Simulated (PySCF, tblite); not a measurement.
# C₅H₁₁FGeO₂: geometry, infrared bands and NMR shifts

What infrared bands and NMR shifts should C₅H₁₁FGeO₂ (`C/C(F)=C(/CO)C[O][GeH3]`) show?

Programs: tblite 0.8.0 and PySCF 2.14.0, with density-fitted response routines of our own. Each step states its level of theory. These are calculated values for one molecule in the gas phase, unless marked as measured. Atoms are numbered from 0 throughout.

### Step 1. The molecule as given

20 atoms, charge 0, multiplicity 1; geometry from: force field or distance geometry start.

Bonds of the start (Å): C0–C1 1.50, C1–F2 1.34, C1–C3 1.33, C3–C4 1.51, C4–O5 1.38, C3–C6 1.47, C6–O7 1.38, O7–Ge8 1.80, C0–H9 1.13, C0–H10 1.08, C0–H11 1.11, C4–H12 1.12, C4–H13 1.10, O5–H14 1.01, C6–H15 1.13, C6–H16 1.12, Ge8–H17 1.53, Ge8–H18 1.56, Ge8–H19 1.57.

### Step 2. Relaxing the molecule with GFN2-xTB

Job settings and geometry (Å):

```
{"job": {"kind": "relax", "xc": "GFN2-xTB", "basis": "xTB"}, "charge": 0, "multiplicity": 1}
C     -0.533600     2.020500    -0.844200
C     -1.356200     0.771800    -0.816200
F     -2.623600     0.700800    -1.249400
C     -0.830200    -0.347000    -0.332600
C     -1.684300    -1.591500    -0.301300
O     -1.857600    -2.072800     0.985000
C      0.538300    -0.464700     0.195500
O      1.298000     0.684400     0.175200
Ge     2.900400     0.235400     0.866500
H     -1.262300     2.785500    -1.257500
H      0.301000     1.987200    -1.532600
H     -0.286100     2.404400     0.165100
H     -1.067300    -2.373300    -0.818300
H     -2.631500    -1.435800    -0.844400
H     -2.446500    -1.461900     1.524400
H      0.579100    -0.911700     1.230700
H      1.072200    -1.195400    -0.466700
H      4.046700     0.948600     0.154500
H      3.008100    -1.315800     0.778300
H      2.830300     0.641900     2.384800
```

Launch:

```sh
$ OMP_NUM_THREADS=1 python probes_run.py task.json out
```

This one command runs all jobs of the session in turn.

Log:

```text
step      E/eV     max force
  0    -845.04659    3.530
  1    -845.36439    1.363
  2    -845.47881    1.329
  3    -845.60706    0.976
  4    -845.66913    0.507
  5    -845.68941    0.378
  6    -845.71037    0.390
  7    -845.73337    0.389
  8    -845.75591    0.353
  9    -845.77273    0.260
 10    -845.78809    0.292
 11    -845.80312    0.336
 12    -845.81729    0.429
 13    -845.82916    0.320
 14    -845.83775    0.171
 15    -845.84433    0.180
 16    -845.85008    0.210
 17    -845.85433    0.172
 18    -845.85725    0.140
 19    -845.86006    0.169
 20    -845.86385    0.215
 21    -845.86886    0.245
 22    -845.87346    0.190
 23    -845.87653    0.149
 24    -845.87873    0.138
 25    -845.88105    0.201
 26    -845.88423    0.206
 27    -845.88772    0.150
 28    -845.89054    0.136
 29    -845.89277    0.125
 30    -845.89512    0.159
 31    -845.89778    0.131
 32    -845.90043    0.107
 33    -845.90285    0.138
 34    -845.90533    0.168
 35    -845.90850    0.155
 36    -845.91256    0.171
 37    -845.91669    0.152
 38    -845.92004    0.112
 39    -845.92256    0.115
 40    -845.92463    0.109
 41    -845.92679    0.118
 42    -845.92921    0.121
 43    -845.93184    0.164
 44    -845.93458    0.150
 45    -845.93694    0.105
 46    -845.93851    0.091
 47    -845.94019    0.105
 48    -845.94182    0.099
 49    -845.94296    0.082
 50    -845.94388    0.054
 51    -845.94451    0.046
 52    -845.94507    0.053
 53    -845.94554    0.039
 54    -845.94578    0.034
 55    -845.94589    0.029
 56    -845.94598    0.020
 57    -845.94607    0.019
 58    -845.94615    0.016
 59    -845.94620    0.013
 60    -845.94623    0.011
 61    -845.94626    0.010
 62    -845.94629    0.013
 63    -845.94632    0.014
 64    -845.94635    0.015
 65    -845.94638    0.014
 66    -845.94642    0.015
 67    -845.94646    0.012
 68    -845.94650    0.015
 69    -845.94654    0.018
 70    -845.94659    0.016
 71    -845.94663    0.012
 72    -845.94667    0.015
 73    -845.94672    0.020
 74    -845.94679    0.024
 75    -845.94690    0.032
 76    -845.94708    0.034
 77    -845.94728    0.033
 78    -845.94748    0.040
 79    -845.94769    0.041
 80    -845.94793    0.036
 81    -845.94817    0.035
 82    -845.94839    0.045
 83    -845.94860    0.043
 84    -845.94879    0.029
 85    -845.94897    0.027
 86    -845.94912    0.028
 87    -845.94925    0.031
 88    -845.94940    0.028
 89    -845.94965    0.030
 90    -845.94990    0.035
 91    -845.95023    0.048
 92    -845.95055    0.036
 93    -845.95072    0.055
 94    -845.95093    0.051
 95    -845.95122    0.035
 96    -845.95149    0.034
 97    -845.95191    0.046
 98    -845.95236    0.045
 99    -845.95307    0.049
100    -845.95396    0.049
101    -845.95339    0.127
102    -845.95501    0.046
103    -845.95535    0.042
104    -845.95590    0.050
105    -845.95631    0.053
106    -845.95694    0.050
107    -845.95726    0.050
108    -845.95779    0.038
109    -845.95805    0.032
110    -845.95828    0.031
111    -845.95848    0.036
112    -845.95875    0.034
113    -845.95907    0.043
114    -845.95936    0.040
115    -845.95961    0.047
116    -845.95985    0.037
117    -845.96020    0.034
118    -845.96049    0.030
119    -845.96084    0.031
120    -845.96101    0.031
121    -845.96115    0.026
122    -845.96133    0.028
123    -845.96155    0.044
124    -845.96177    0.048
125    -845.96191    0.044
126    -845.96201    0.025
127    -845.96210    0.020
128    -845.96222    0.024
129    -845.96229    0.028
130    -845.96236    0.023
131    -845.96245    0.025
132    -845.96257    0.031
133    -845.96271    0.030
134    -845.96283    0.027
135    -845.96295    0.023
136    -845.96306    0.021
137    -845.96319    0.021
138    -845.96328    0.022
139    -845.96340    0.027
140    -845.96355    0.026
141    -845.96377    0.033
142    -845.96410    0.046
143    -845.96447    0.050
144    -845.96513    0.046
145    -845.96578    0.057
146    -845.96635    0.074
147    -845.96677    0.054
148    -845.96727    0.040
149    -845.96776    0.048
150    -845.96811    0.059
151    -845.96857    0.050
152    -845.96907    0.043
153    -845.96931    0.042
154    -845.96960    0.037
155    -845.96988    0.037
156    -845.97020    0.038
157    -845.97055    0.037
158    -845.97090    0.041
159    -845.97129    0.036
160    -845.97159    0.050
161    -845.97183    0.045
162    -845.97209    0.039
163    -845.97246    0.030
164    -845.97274    0.037
165    -845.97307    0.047
166    -845.97341    0.050
167    -845.97385    0.054
168    -845.97453    0.050
169    -845.97492    0.110
170    -845.97568    0.137
171    -845.97647    0.056
172    -845.97746    0.080
173    -845.97881    0.074
174    -845.98037    0.110
175    -845.98072    0.072
176    -845.98155    0.073
177    -845.98200    0.104
178    -845.98268    0.061
179    -845.98411    0.065
180    -845.98485    0.110
181    -845.98566    0.060
182    -845.98590    0.090
183    -845.98671    0.062
184    -845.98718    0.052
185    -845.98770    0.045
186    -845.98817    0.059
187    -845.98861    0.043
188    -845.98894    0.048
189    -845.98916    0.036
190    -845.98938    0.033
191    -845.98971    0.048
192    -845.99017    0.060
193    -845.99083    0.082
194    -845.99195    0.087
195    -845.99329    0.072
196    -845.99508    0.082
197    -845.99721    0.099
198    -845.99947    0.112
199    -846.00161    0.146
200    -845.99921    0.318
201    -846.00404    0.393
202    -846.00611    0.182
203    -846.00858    0.103
204    -846.01161    0.180
205    -846.01366    0.073
206    -846.01562    0.069
207    -846.01708    0.116
208    -846.01887    0.126
209    -846.02021    0.073
210    -846.02138    0.084
211    -846.02223    0.054
212    -846.02261    0.073
213    -846.02306    0.047
214    -846.02334    0.028
215    -846.02355    0.023
216    -846.02366    0.029
217    -846.02377    0.024
218    -846.02386    0.024
219    -846.02398    0.027
220    -846.02413    0.032
221    -846.02432    0.037
222    -846.02448    0.037
223    -846.02460    0.023
224    -846.02468    0.028
225    -846.02474    0.020
226    -846.02481    0.016
227    -846.02487    0.022
228    -846.02492    0.013
229    -846.02497    0.019
230    -846.02501    0.015
231    -846.02504    0.011
232    -846.02506    0.011
233    -846.02508    0.010
234    -846.02510    0.008
```

Along the way: (not every step is listed)

```csv
step,energy from step 0 (eV),largest force (eV/Å)
0,0.0000,3.5300
1,-0.3178,1.3631
2,-0.4322,1.3292
3,-0.5605,0.9763
4,-0.6225,0.5067
5,-0.6428,0.3781
6,-0.6638,0.3898
7,-0.6868,0.3890
8,-0.7093,0.3530
30,-0.8485,0.1589
52,-0.8985,0.0534
74,-0.9002,0.0242
96,-0.9049,0.0343
118,-0.9139,0.0298
140,-0.9170,0.0257
162,-0.9255,0.0386
184,-0.9406,0.0520
206,-0.9690,0.0685
228,-0.9783,0.0134
229,-0.9784,0.0186
230,-0.9784,0.0152
231,-0.9784,0.0114
232,-0.9785,0.0106
233,-0.9785,0.0103
234,-0.9785,0.0079
```

Distances of close pairs at the start and the end, largest changes first:

| bond | before (Å) | after (Å) | change (Å) |
| --- | --- | --- | --- |
| Ge8–H19 | 1.573 | 1.503 | -0.070 |
| O7–Ge8 | 1.802 | 1.745 | -0.057 |
| Ge8–H18 | 1.557 | 1.506 | -0.052 |
| C0–H9 | 1.134 | 1.088 | -0.046 |
| O5–H14 | 1.005 | 0.964 | -0.041 |
| C6–O7 | 1.378 | 1.417 | +0.040 |
| Ge8–H17 | 1.526 | 1.487 | -0.039 |
| C6–H15 | 1.128 | 1.095 | -0.034 |

The next job starts from the end point, and lists it.

### Step 3. Harmonic vibrations with GFN2-xTB

Job settings and geometry (Å):

```
{"job": {"kind": "ir", "xc": "GFN2-xTB", "basis": "xTB"}, "charge": 0, "multiplicity": 1}
C     -0.288688     1.795114    -1.442525
C     -1.205105     0.717997    -0.979256
F     -2.511968     1.008786    -1.219818
C     -0.900223    -0.433430    -0.390124
C     -1.951926    -1.424957     0.053529
O     -1.664328    -1.994501     1.307039
C      0.525489    -0.780144    -0.055481
O      1.005433     0.142523     0.907575
Ge     2.676320     0.389290     1.346893
H     -0.712623     2.277352    -2.321191
H      0.690983     1.391283    -1.680770
H     -0.169701     2.545326    -0.660774
H     -1.983162    -2.266762    -0.647267
H     -2.939443    -0.945145     0.058016
H     -1.527615    -1.282403     1.942481
H      0.555356    -1.795841     0.351972
H      1.147283    -0.752861    -0.960832
H      2.536493     1.566686     2.244879
H      3.476901     0.675055     0.103834
H      3.235375    -0.822691     2.038785
```

Log:

```text
mode    cm-1     km/mol
  1     -17.4      0.36
  2      33.6      0.35
  3      39.2      3.36
  4      70.8      4.83
  5      89.2      1.00
  6     132.3      0.36
  7     151.6      3.85
  8     159.9      4.84
  9     238.5      3.00
 10     293.8      1.86
 11     309.0     99.12
 12     369.7     36.38
 13     380.7     62.91
 14     465.5     13.88
 15     513.2      9.71
 16     535.9     69.76
 17     567.9     83.14
 18     592.8     72.62
 19     640.1    143.12
 20     751.0    255.66
 21     774.4     47.74
 22     790.2    154.52
 23     834.1    160.62
 24     927.9     25.80
 25     945.4     34.99
 26     980.9      2.23
 27    1024.2     10.06
 28    1043.7    119.98
 29    1061.2     95.67
 30    1119.2      9.33
 31    1158.7      9.29
 32    1177.4     65.83
 33    1211.9     48.53
 34    1246.0     19.32
 35    1308.5     59.83
 36    1333.4     10.53
 37    1343.0     41.88
 38    1391.8     16.36
 39    1449.8      7.54
 40    1455.6      9.99
 41    1462.7      1.27
 42    1470.9      4.71
 43    1738.2     80.92
 44    1923.5    128.37
 45    1981.3    504.03
 46    2101.6    374.24
 47    2857.6     47.84
 48    2900.5     36.86
 49    2929.2     18.13
 50    2941.0     26.81
 51    3003.4      8.40
 52    3035.3      9.58
 53    3050.7     16.96
 54    3541.5     10.15
```

Which atoms move in the most intense modes:

| cm⁻¹ | km/mol | atoms |
| --- | --- | --- |
| 640 | 143.1 | O7 44 %, H17 11 %, C3 10 % |
| 751 | 255.7 | H17 40 %, H18 33 %, H19 21 % |
| 790 | 154.5 | H17 58 %, H19 22 %, H18 17 % |
| 834 | 160.6 | H19 48 %, H18 47 % |
| 1044 | 120.0 | C6 46 %, O7 43 % |
| 1924 | 128.4 | H18 61 %, H19 32 % |
| 1981 | 504.0 | H19 64 %, H18 34 % |
| 2102 | 374.2 | H17 93 % |

### Step 4. Shielding tensors: PBE0/pcSseg-1

The job, as its differences from that of step 3:

```diff
@@ -1,2 +1,2 @@
-{"job": {"kind": "ir", "xc": "GFN2-xTB", "basis": "xTB"}, "charge": 0, "multiplicity": 1}
+{"job": {"kind": "nmr", "xc": "PBE0", "basis": "pcSseg-1"}, "charge": 0, "multiplicity": 1}
 C     -0.288688     1.795114    -1.442525
```

Method: GIAO PBE0/pcSseg-1 NMR shielding, non-relativistic, gas phase.

Log:

```text
coarse grid: 76168 points
cycle   1  E = -2523.1815791197  dE =  5.217e-01  |g| = 1.292e+00  |ddm| = 4.096e+00
cycle   2  E = -2522.8503650956  dE =  3.312e-01  |g| = 1.837e+00  |ddm| = 2.259e+00
cycle   3  E = -2523.3766907768  dE = -5.263e-01  |g| = 2.962e-01  |ddm| = 1.688e+00
cycle   4  E = -2523.3915199654  dE = -1.483e-02  |g| = 9.116e-02  |ddm| = 2.741e-01
cycle   5  E = -2523.3926216746  dE = -1.102e-03  |g| = 2.689e-02  |ddm| = 8.058e-02
cycle   6  E = -2523.3927413674  dE = -1.197e-04  |g| = 7.800e-03  |ddm| = 2.807e-02
cycle   7  E = -2523.3927507222  dE = -9.355e-06  |g| = 1.617e-03  |ddm| = 7.247e-03
final grid: 162192 points
cycle   8  E = -2523.3926785619  dE =  8.176e-07  |g| = 2.577e-03  |ddm| = 4.165e-03
cycle   9  E = -2523.3926755772  dE =  2.985e-06  |g| = 4.452e-03  |ddm| = 6.016e-03
cycle  10  E = -2523.3926800022  dE = -4.425e-06  |g| = 2.513e-04  |ddm| = 3.878e-03
cycle  11  E = -2523.3926800152  dE = -1.305e-08  |g| = 3.852e-05  |ddm| = 2.102e-04
cycle  12  E = -2523.3926800155  dE = -2.378e-10  |g| = 1.156e-05  |ddm| = 3.838e-05
converged SCF energy = -2523.3926800155

GIAO shielding tensors (ppm)
atom      isotropic    diamagn.    paramagn.     s11        s22        s33       span
  0 C      168.042     251.698     -83.656    154.387    162.228    187.510     33.124
  1 C       16.945     253.244    -236.299    -74.539     58.731     66.643    141.182
  2 F      264.868     476.454    -211.586    168.154    265.414    361.036    192.882
  3 C       60.580     265.177    -204.598    -26.549     69.114    139.174    165.723
  4 C      124.766     238.702    -113.936     98.615    112.993    162.690     64.075
  5 O      302.964     390.761     -87.797    257.605    298.316    352.971     95.365
  6 C      121.348     246.324    -124.976     91.493    105.160    167.390     75.896
  7 O      328.289     407.146     -78.857    287.349    329.002    368.517     81.168
  8 Ge    1407.599    2756.533   -1348.934   1283.384   1296.755   1642.657    359.273
  9 H       29.815      28.225       1.590     25.190     27.961     36.294     11.103
 10 H       29.671      32.838      -3.167     25.288     30.341     33.384      8.096
 11 H       29.272      30.984      -1.712     25.438     27.956     34.422      8.984
 12 H       27.675      27.586       0.088     23.144     27.118     32.762      9.618
 13 H       26.498      29.369      -2.871     20.873     27.358     31.262     10.389
 14 H       31.429      33.793      -2.364     23.935     28.881     41.471     17.536
 15 H       26.813      31.524      -4.711     22.384     26.324     31.732      9.349
 16 H       27.663      32.905      -5.242     23.281     27.438     32.271      8.990
 17 H       27.100      29.548      -2.449     19.896     23.107     38.297     18.401
 18 H       26.867      29.160      -2.293     20.126     23.293     37.181     17.055
 19 H       26.821      28.570      -1.750     19.924     22.424     38.115     18.190
```

Run time: 56 s. Hardware: 1 thread of Arm Neoverse V1, shared host; peak memory 1.1 GiB.

Shifts follow as δ = σ(reference) − σ, with reference shieldings (ppm) from runs at the same level and on the same kind of geometry: 1H TMS 31.72, 13C TMS 186.9, 19F CFCl3 170.9, 17O H2O 336.1, 73Ge GeMe4 1331. The references are single molecules in the gas phase, so shifts against H2O, NH3, PH3, H3PO4 or CFCl3 are not on the usual liquid scales and can be off by tens of ppm. Atoms listed in one row are averaged.

| atoms | environment | σ (ppm) | δ (ppm) |
| --- | --- | --- | --- |
| C1 | fully substituted alkene carbon | 16.9 | 170.0 |
| C3 | fully substituted alkene carbon | 60.6 | 126.3 |
| C6 | allylic sp3 CH2 bonded to O | 121.3 | 65.6 |
| C4 | allylic sp3 CH2 bonded to O | 124.8 | 62.2 |
| C0 | allylic methyl carbon | 168.0 | 18.9 |
| H17, H18, H19 | hydrogen on a germanium bonded to O | 26.93 | 4.79 |
| H12, H13 | hydrogen on an allylic sp3 CH2 bonded to O | 27.09 | 4.63 |
| H15, H16 | hydrogen on an allylic sp3 CH2 bonded to O | 27.24 | 4.48 |
| H9, H10, H11 | hydrogen on an allylic methyl carbon | 29.59 | 2.13 |
| H14 | hydrogen on an alcohol oxygen | 31.43 | 0.29 |
| F2 | vinylic fluorine | 264.9 | -93.9 |
| O5 | alcohol oxygen | 303.0 | 33.1 |
| O7 | oxygen bonded to C, Ge | 328.3 | 7.8 |
| Ge8 | germanium bonded to O, 3 H | 1408 | -77 |

The run also stored atomic charges by several schemes (e):

```
atoms  Mulliken    IAO  Hirshfeld  ESP fit
   C0     -0.21  -0.44      -0.12    -0.57
   C1      0.28   0.30       0.09     0.43
   F2     -0.29  -0.28      -0.08    -0.21
   C3     -0.56  -0.09      -0.05    -0.45
   C4      0.22  -0.05      -0.01     0.24
   O5     -0.46  -0.55      -0.22    -0.63
   C6      0.20  -0.05      -0.01     0.17
   O7     -0.73  -0.63      -0.24    -0.41
  Ge8      0.53   0.73       0.39     0.39
```

Mayer bond orders: C0–C1 1.10, C1–F2 0.92, C1–C3 1.73, C3–C4 1.05, C4–O5 0.95, C3–C6 1.04, C6–O7 0.90, O7–Ge8 0.82.

### Step 5. Summary of results

```
                                                              quantity                               value
                             strongest single infrared mode (GFN2-xTB)               1981 cm⁻¹, 504 km/mol
                                          zero-point energy (GFN2-xTB)                       91.3 kcal/mol
                                13C shifts against TMS (PBE0/pcSseg-1)  170.0, 126.3, 65.6, 62.2, 18.9 ppm
1H shifts against TMS (PBE0/pcSseg-1, means over atoms taken as alike)    4.79, 4.63, 4.48, 2.13, 0.29 ppm
                              19F shifts against CFCl3 (PBE0/pcSseg-1)                           -93.9 ppm
                                17O shifts against H2O (PBE0/pcSseg-1)                       33.1, 7.8 ppm
                             73Ge shifts against GeMe4 (PBE0/pcSseg-1)                             -77 ppm
```

Over 234 steps the energy fell by 0.979 eV; of the close pairs, Ge8–H19 changed most, 1.573 to 1.503 Å. The lowest mode is slightly imaginary (17i cm⁻¹), a soft motion within the noise of the Hessian, so the minimum is not strictly shown. The strongest single mode, at 1981 cm⁻¹, moves mainly H19 and H18. GFN2-xTB is a fitted tight-binding method: band positions and strengths are rough. Its intensities can rank the bands wrongly. At PBE0/pcSseg-1: Shielding is most anisotropic at Ge8 (span 359 ppm, paramagnetic term -1349 ppm). Spin-orbit coupling is left out, which matters for shieldings and couplings at and beside the heavy atoms.
